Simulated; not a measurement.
C₂H₆PSi₂, SMILES C#C[SiH]P[SiH3], vertical energies of changing the electron count

With the Python package of the program (0.2.0).

Run as a notebook:

In [1]:
```python
import dft as az
```

In [2]:
```python
def total_energy(molecule, charge=0, unpaired=0):
    calc = (
        molecule.calculation()
        .basis(gaussian="def2-SVPD")
        .functional("r2scan")
    )
    if charge:
        calc = calc.charge(charge)
    if unpaired:
        calc = calc.spin("collinear", total=unpaired)
    return calc.run(threads=1).report["free_energy_ev"]
```

In [3]:
```python
geometry_ang = [
    ("C", (2.7236, 0.5469, 0.9258)),
    ("C", (1.8722, -0.2307, 0.5755)),
    ("Si", (0.5865, -1.3986, 0.0467)),
    ("P", (-0.6729, -0.4526, -1.5007)),
    ("Si", (-1.7035, 0.8755, -0.0687)),
    ("H", (3.471, 1.2301, 1.2333)),
    ("H", (1.2195, -2.6039, -0.5083)),
    ("H", (-1.6983, -1.4802, -1.449)),
    ("H", (-0.7642, 1.9022, 0.4068)),
    ("H", (-2.191, 0.0891, 1.0744)),
    ("H", (-2.843, 1.5221, -0.7358)),
]
c2h6psi2 = az.Crystal.molecule()
for symbol, xyz in geometry_ang:
    c2h6psi2 = c2h6psi2.atom(symbol, xyz)
```

In [4]:
```python
# total-energy differences at one geometry
parent = total_energy(c2h6psi2, 0, 1)
cation = total_energy(c2h6psi2, 1, 0)
print(f"E(N)   = {parent:.5f} eV")
print(f"E(N-1) = {cation:.5f} eV  (0 unpaired)")
print(f"vertical ionisation energy {cation - parent:.3f} eV")
other = total_energy(c2h6psi2, 1, 2)
print(f"to the state with 2 unpaired electrons: {other - parent:.3f} eV")
anion = total_energy(c2h6psi2, -1, 0)
print(f"E(N+1) = {anion:.5f} eV  (0 unpaired)")
print(f"vertical electron affinity {parent - anion:.3f} eV" + ("" if anion < parent else " (unbound in this basis)"))
print(f"fundamental gap IP - EA = {cation + anion - 2 * parent:.3f} eV")
```
```text
E(N)   = -27200.32739 eV
E(N-1) = -27192.64076 eV  (0 unpaired)
vertical ionisation energy 7.687 eV
to the state with 2 unpaired electrons: 9.338 eV
E(N+1) = -27201.52303 eV  (0 unpaired)
vertical electron affinity 1.196 eV
fundamental gap IP - EA = 6.491 eV
```

Reading the output:
- The settings weren't tested for convergence.
- The geometry is a force-field or estimated start, not a minimum of this method, and the basis set is short of its limit. All parts are taken at fixed geometry, without zero-point energy. At an unrelaxed start these energies can be a whole eV from those at the minimum, and a small affinity can change sign.
- Only the spin states typed were run; another state of an ion can lie lower, by up to an eV or two.
- Finished in 3 min on 1 thread of Arm Neoverse N1, on a shared host, peak memory 0.44 GiB.
